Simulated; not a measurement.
# Ti3Pd: what a guessed cell relaxes into

Where does this trial cell of Ti3Pd go when cell and atoms are let free?

Program: an electronic-structure code. Level of theory: DFT PBE, scalar-relativistic, plane waves, PAW. These are calculated values, not measurements.

## (1) The structure to begin with

The structure is cubic, space group Pm-3m (No. 221). Conventional cell: a = 4.034 Å, b = 4.034 Å, c = 4.034 Å, α = 90.00°, β = 90.00°, γ = 90.00°. Ti (site symmetry 4/mmm) has 8 Ti at 2.85 Å and 4 Pd at 2.85 Å as nearest neighbours. Pd (site symmetry m-3m) has 12 Ti at 2.85 Å as nearest neighbours.

Structure file:

```cif
data_structure
_symmetry_space_group_name_H-M 'Pm-3m'
_symmetry_Int_Tables_number 221
_cell_length_a 4.0336
_cell_length_b 4.0336
_cell_length_c 4.0336
_cell_angle_alpha 90.000
_cell_angle_beta 90.000
_cell_angle_gamma 90.000
_cell_volume 65.63
loop_
_atom_site_label
_atom_site_type_symbol
_atom_site_symmetry_multiplicity
_atom_site_Wyckoff_symbol
_atom_site_fract_x
_atom_site_fract_y
_atom_site_fract_z
_atom_site_occupancy
Ti1 Ti 3 d 0.50000 0.00000 0.00000 1
Pd1 Pd 1 b 0.50000 0.50000 0.50000 1
```

The cell is invented: ordered superstructure of fcc (Pm-3m, No. 221). The dimensions are guesses.

## (2) Probe: one point on a coarse mesh

input.yaml reads:

```yaml
crystal:
  lattice:
    - [4.03361448, 0.0, 0.0]
    - [0.0, 4.03361448, 0.0]
    - [0.0, 0.0, 4.03361448]
  atoms:
    - { symbol: Ti, position: [0.5, 0.0, 0.0] }
    - { symbol: Ti, position: [0.0, 0.5, 0.0] }
    - { symbol: Ti, position: [0.0, 0.0, 0.5] }
    - { symbol: Pd, position: [0.5, 0.5, 0.5] }
basis:
  ecutwfc: 420
kpoints:
  mp_grid: { grid: [4, 4, 4] }
hamiltonian:
  xc: pbe
scf:
  occupations: { method: gaussian, width: 0.1 }
  lower_state_search: "off"
output:
  forces: true
  stress: true
  eigenvalues: true
```

The run is started by

```
$ dft run input.yaml --threads 1 --pin off --max-ram 2048MiB --backend cpu --events-out ev --progress --plain --runs-dir out
```

The log of the run, cut to the lines that bear on the results:

```text
Warning: RAYON_NUM_THREADS=1 ignored (pool sized by the plan → 1); use --threads N
[...]
Pseudopotentials: kind: paw
Pseudopotential: Ti, paw, valence charge 12, recommended cutoff 420 eV (normal), Ti.paw
Pseudopotential: Pd, paw, valence charge 18, recommended cutoff 420 eV (normal), Pd.paw
Functional definition: PBE
[...]
Crystal: 4 atoms, lattice volume = 65.627 Å³
Basis set: ecut = 420 eV, 1309 PW (Γ), exchange–correlation on 54×54×54 points (8 copies of the dense FFT grid, shifted against one another)
Bands: 33, of which v1, the nominal top of the filled ones, is band 27 counted from 1 (26 counted from 0)
Symmetry: 48 space group operations
Space group: Pm-3m (ITA 221), of the structure as read, at distance tolerance 4.0e-5 Å
k-points: 10 of 64
[...]
SCF iter   1: F=—  HF=-14472.720622 eV  |F-HF|=—  |Δ(HF+E_count)|=         —  Δρ=5.44e-3  dr2=2.00e-2  ethr=1.77e-3  ⟨swp⟩=4.0  Hψ=1049  notcnv=0
[...]
SCF iter   6: F=-14472.717365 eV  HF=-14472.717365 eV  |F-HF|=1.85e-8  |Δ(HF+E_count)|=   6.32e-9  Δρ=1.05e-5  dr2=5.97e-8  ethr=1.85e-10  ⟨swp⟩=5.9  Hψ=1237  notcnv=0
[...]
SCF converged after 6 iterations
Free energy (F): -14472.717365 eV
[...]
E sigma→0 (E₀):  -14472.692479 eV
Entropy (-TS):   -0.049772 eV (-12.443 meV/atom)
Fermi energy:    15.219461 eV
[...]
--- Forces (eV/Å), atoms counted from 1 ---
  atom   1  Ti     0.00000000    -0.00000000    -0.00000000
  atom   2  Ti     0.00000000    -0.00000000    -0.00000000
  atom   3  Ti     0.00000000    -0.00000000    -0.00000000
  atom   4  Pd     0.00000000    -0.00000000     0.00000000
[...]
--- Stress (GPa, compression-positive) ---
        0.879100       0.000000       0.000000
        0.000000       0.879100      -0.000000
        0.000000      -0.000000       0.879100
  P = ⅓ Tr σ = 0.8791 GPa (8.791 kbar)
--- Band table (eV; the first three rows and the last of 10) ---
[...]
```

It took 1.6 s on 1 thread of Intel Xeon Platinum 8259CL at 2.50GHz (Skylake/Cascade Lake), shared host; peak memory 0.38 GiB.

Read-out: pressure 0.9 GPa, largest force 0.00 eV/Å, gap on this mesh none (metal). The relaxation goes to the converged mesh at once.

## (3) Spin check on a coarse mesh

input.yaml reads:

```yaml
crystal:
  lattice:
    - [4.03361448, 0.0, 0.0]
    - [0.0, 4.03361448, 0.0]
    - [0.0, 0.0, 4.03361448]
  atoms:
    - { symbol: Ti, position: [0.5, 0.0, 0.0], spin: 1.0 }
    - { symbol: Ti, position: [0.0, 0.5, 0.0], spin: 1.0 }
    - { symbol: Ti, position: [0.0, 0.0, 0.5], spin: 1.0 }
    - { symbol: Pd, position: [0.5, 0.5, 0.5], spin: 1.0 }
basis:
  ecutwfc: 420
kpoints:
  mp_grid: { grid: [4, 4, 4] }
hamiltonian:
  xc: pbe
scf:
  occupations: { method: gaussian, width: 0.1 }
  lower_state_search: "off"
output:
  forces: true
  stress: true
  eigenvalues: true
  populations: true
magnetization:
  spin_polarized: true
```

The run is started by

```
$ dft run input.yaml --threads 1 --pin off --max-ram 2048MiB --backend cpu --events-out ev --progress --plain --runs-dir out
```

The log of the run, cut to the lines that bear on the results:

```text
[...]
SCF converged after 17 iterations
Magnetization: 0.8220 μB (27.4110 up, 26.5890 down)
Absolute magnetization: 0.8227 μB (∫|ρ↑−ρ↓|, with the PAW one-centre terms)
Spin contamination: 0.0046 ħ² per cell (⟨S²⟩ above its minimum at these occupations)
Per-site moments (μB) at R_I (Å): [(0.1975937291308174, 1.176530912493853), (0.1975937291308171, 1.176530912493853), (0.19759372913081727, 1.176530912493853), (0.03129216466805713, 1.176530912493853)]
Free energy (F): -14472.719739 eV
[...]
E sigma→0 (E₀):  -14472.697575 eV
Entropy (-TS):   -0.044327 eV (-11.082 meV/atom)
Fermi energy:    15.214653 eV
[...]
--- Forces (eV/Å), atoms counted from 1 ---
  atom   1  Ti     0.00000000    -0.00000000    -0.00000000
  atom   2  Ti     0.00000000    -0.00000000    -0.00000000
  atom   3  Ti     0.00000000     0.00000000    -0.00000000
  atom   4  Pd     0.00000000     0.00000000    -0.00000000
[...]
--- Stress (GPa, compression-positive) ---
        0.940222      -0.000000       0.000000
        0.000000       0.940222      -0.000000
        0.000000      -0.000000       0.940222
  P = ⅓ Tr σ = 0.9402 GPa (9.402 kbar)
--- Band table (eV; the first three rows and the last of 20) ---
[...]
--- Löwdin populations: 4 sites ---
  site symbol       q [e]    m [muB]
     0     Ti     12.0059     0.2460
     1     Ti     12.0059     0.2460
     2     Ti     12.0059     0.2460
     3     Pd     17.1677     0.0139
  spilling = 0.015085 (of n_electrons = 54.000000)
```

It took 6.2 s on 1 thread of Intel Xeon Platinum 8259CL at 2.50GHz (Skylake/Cascade Lake), shared host; peak memory 0.4 GiB.

Site by site:

| atom | moment in the atom's sphere (μB) | Löwdin electrons |
| --- | --- | --- |
| Ti1 | 0.20 | 12.01 |
| Ti2 | 0.20 | 12.01 |
| Ti3 | 0.20 | 12.01 |
| Pd4 | 0.03 | 17.17 |

The Löwdin counts miss 0.81 of the 54 electrons, which the atomic orbitals do not span, so they are no charges.

The same cell is solved with trial moments on Pd and Ti. The largest site moment that stays is 0.20 μB and the cell's total 0.82 μB. The workflow keeps spin only above 0.25 μB on a site, so the next run goes without spin, although a moment survived, so a magnetic state may lie a little lower.

## (4) Relaxation on the finer mesh

input.yaml reads:

```yaml
crystal:
  lattice:
    - [4.03361448, 0.0, 0.0]
    - [0.0, 4.03361448, 0.0]
    - [0.0, 0.0, 4.03361448]
  atoms:
    - { symbol: Ti, position: [0.5, 0.0, 0.0] }
    - { symbol: Ti, position: [0.0, 0.5, 0.0] }
    - { symbol: Ti, position: [0.0, 0.0, 0.5] }
    - { symbol: Pd, position: [0.5, 0.5, 0.5] }
basis:
  ecutwfc: 420
kpoints:
  mp_grid: { grid: [12, 12, 12] }
hamiltonian:
  xc: pbe
scf:
  occupations: { method: gaussian, width: 0.1 }
output:
  forces: true
  stress: true
  eigenvalues: true
relax:
  adjacent_minimum: "off"
  f_tol: 0.01
  max_steps: 80
  cell: { stress_tol: 0.05 }
```

The run is started by

```
$ dft run input.yaml --threads 1 --pin off --max-ram 2048MiB --backend cpu --events-out ev --progress --plain --runs-dir out
```

The log of the run, cut to the lines that bear on the results:

```text
Warning: RAYON_NUM_THREADS=1 ignored (pool sized by the plan → 1); use --threads N
[...]
Pseudopotentials: kind: paw
Pseudopotential: Ti, paw, valence charge 12, recommended cutoff 420 eV (normal), Ti.paw
Pseudopotential: Pd, paw, valence charge 18, recommended cutoff 420 eV (normal), Pd.paw
Functional definition: PBE
[...]
Crystal: 4 atoms, lattice volume = 65.627 Å³
Basis set: ecut = 420 eV, 1309 PW (Γ), exchange–correlation on 54×54×54 points (8 copies of the dense FFT grid, shifted against one another)
Bands: 33, of which v1, the nominal top of the filled ones, is band 27 counted from 1 (26 counted from 0)
Symmetry: 48 space group operations
Space group: Pm-3m (ITA 221), of the structure as read, at distance tolerance 4.0e-5 Å
k-points: 84 of 1728
[...]
SCF iter   1: F=—  HF=-14472.755969 eV  |F-HF|=—  |Δ(HF+E_count)|=         —  Δρ=4.98e-3  dr2=1.54e-2  ethr=1.77e-3  ⟨swp⟩=4.0  Hψ=8794  notcnv=0
[...]
--- Stress (GPa, compression-positive) ---
       -0.001559       0.000000      -0.000000
        0.000000      -0.001559      -0.000000
       -0.000000      -0.000000      -0.001559
  P = ⅓ Tr σ = -0.0016 GPa (-0.016 kbar)
--- Band table (eV; the first three rows and the last of 84) ---
[...]
--- Relaxed structure (3 steps of the walk, 2 accepted, 1 SCFs on fresh bases) ---
  F+E_penalty+E_count = -14472.75649435 eV   max|allowed force component| = 4.687e-29 eV/Å   (the final SCF, on the basis selected at the relaxed cell)
  cell:  # Å, volume = 65.7804 Å³
    - [4.036752011474959, 6.419766481290786e-35, 0.0]
    - [0.0, 4.036752011474959, 0.0]
    - [-6.419766481290786e-35, 0.0, 4.036752011474959]
  atoms:
    - { symbol: Ti, position: [0.49999999999999994, 4.975351507836622e-48, 3.166453237236637e-48] }
    - { symbol: Ti, position: [-9.793387512310453e-47, 0.49999999999999994, 4.9758550870861437e-48] }
    - { symbol: Ti, position: [-1.0426722410540664e-46, 4.07115416216139e-48, 0.49999999999999994] }
    - { symbol: Pd, position: [0.49999999999999994, 0.49999999999999994, 0.49999999999999994] }
```

It took 42 s on 1 thread of Intel Xeon Platinum 8259CL at 2.50GHz (Skylake/Cascade Lake), shared host; peak memory 0.5 GiB.

The steps of the relaxation:

```csv
step,E - E(step 1) (eV/cell),largest force component (eV/Å),pressure (GPa),volume (Å³)
1,0.0000,0.0000,0.31,65.63
2,0.0001,0.0000,-0.33,65.95
3,-0.0001,0.0000,0.00,65.78
4,-0.0001,0.0000,0.00,65.78
```

Step 1 is the start. Step 4 repeats the geometry before it on a plane-wave basis chosen anew for that cell, so its energy need not be comparable with the rows above. Step 2 was tried and not accepted.

|  | before | after | change |
| --- | --- | --- | --- |
| a (Å) | 4.034 | 4.037 | +0.1 % |
| b (Å) | 4.034 | 4.037 | +0.1 % |
| c (Å) | 4.034 | 4.037 | +0.1 % |
| volume (Å³/atom) | 16.41 | 16.45 | +0.2 % |
| shortest distance (Å) | 2.852 | 2.854 | +0.1 % |
| space group (0.01 Å) | Pm-3m | Pm-3m | same |

The run keeps the 48 symmetry operations of the start, so it could not have lowered the symmetry.

## (5) A further run, with the input changed

input.yaml: that of step 4 with these lines changed.

```diff
@@ -17,7 +17,9 @@
 scf:
-  occupations: { method: gaussian, width: 0.1 }
+  occupations: { method: fermi_dirac, width: 0.3 }
+  n_extra_bands: 0
+  max_iter: 80
 output:
   forces: true
+  eigenvalues: true
   stress: true
-  eigenvalues: true
 relax:
```

The run is started by

```
$ dft run input.yaml --threads 1 --pin off --max-ram 2048MiB --backend cpu --events-out ev --progress --plain --runs-dir out
```

The log of the run:

```text
Error: inconsistent input (scf.n_extra_bands, scf.occupations.method): n_bands = 27 leaves no empty band above the 27 bands per channel that the deck's 54 electrons occupy, and the occupations search for the Fermi level (a smearing at a finite width, or tetrahedra): a level found among occupied bands alone can fill a metal as an insulator; raise scf.n_extra_bands until at least 28 bands are solved (omitted, it auto-derives to 37) (see scf.n_extra_bands in the input reference)
```

Wall time 0.14 s (1 thread of Intel Xeon Platinum 8259CL at 2.50GHz (Skylake/Cascade Lake), shared host); peak memory 0.099 GiB.

## (6) Why it ended so

The program refused the input before any cycle. The line that matters: «inconsistent input (scf.n_extra_bands, scf.occupations.method): n_bands = 27 leaves no empty band above the 27 bands per channel that the deck's 54 electrons occupy ...»

Look at the input: scf.occupations.method is fermi_dirac; scf.occupations.width is 0.3; scf.n_extra_bands is 0. Too few bands are solved: occupations with a smearing or a moment need empty bands above the filled ones.

The cure: delete scf.n_extra_bands (the default then holds) and set scf.occupations.method to gaussian and scf.occupations.width to 0.1.

## (7) Summary of results

| quantity | value |
| --- | --- |
| symmetry at the end (tolerance 0.05 Å) | space group Pm-3m (No. 221) |
| conventional cell | a = 4.037 Å, b = 4.037 Å, c = 4.037 Å, α = 90.00°, β = 90.00°, γ = 90.00° |
| volume | 16.45 Å³/atom |
| energy over the elements | -0.22 eV/atom |
| gap on the mesh | none (metal) |

In words: The space group Pm-3m (No. 221) is kept, at nearly the size of the first guess. A negative formation energy is needed for stability but isn't enough; other structures and compounds were not set against it here. No finished test with a distortion of lower symmetry is shown, so the end may be a saddle point. Other magnetic orders were not searched.
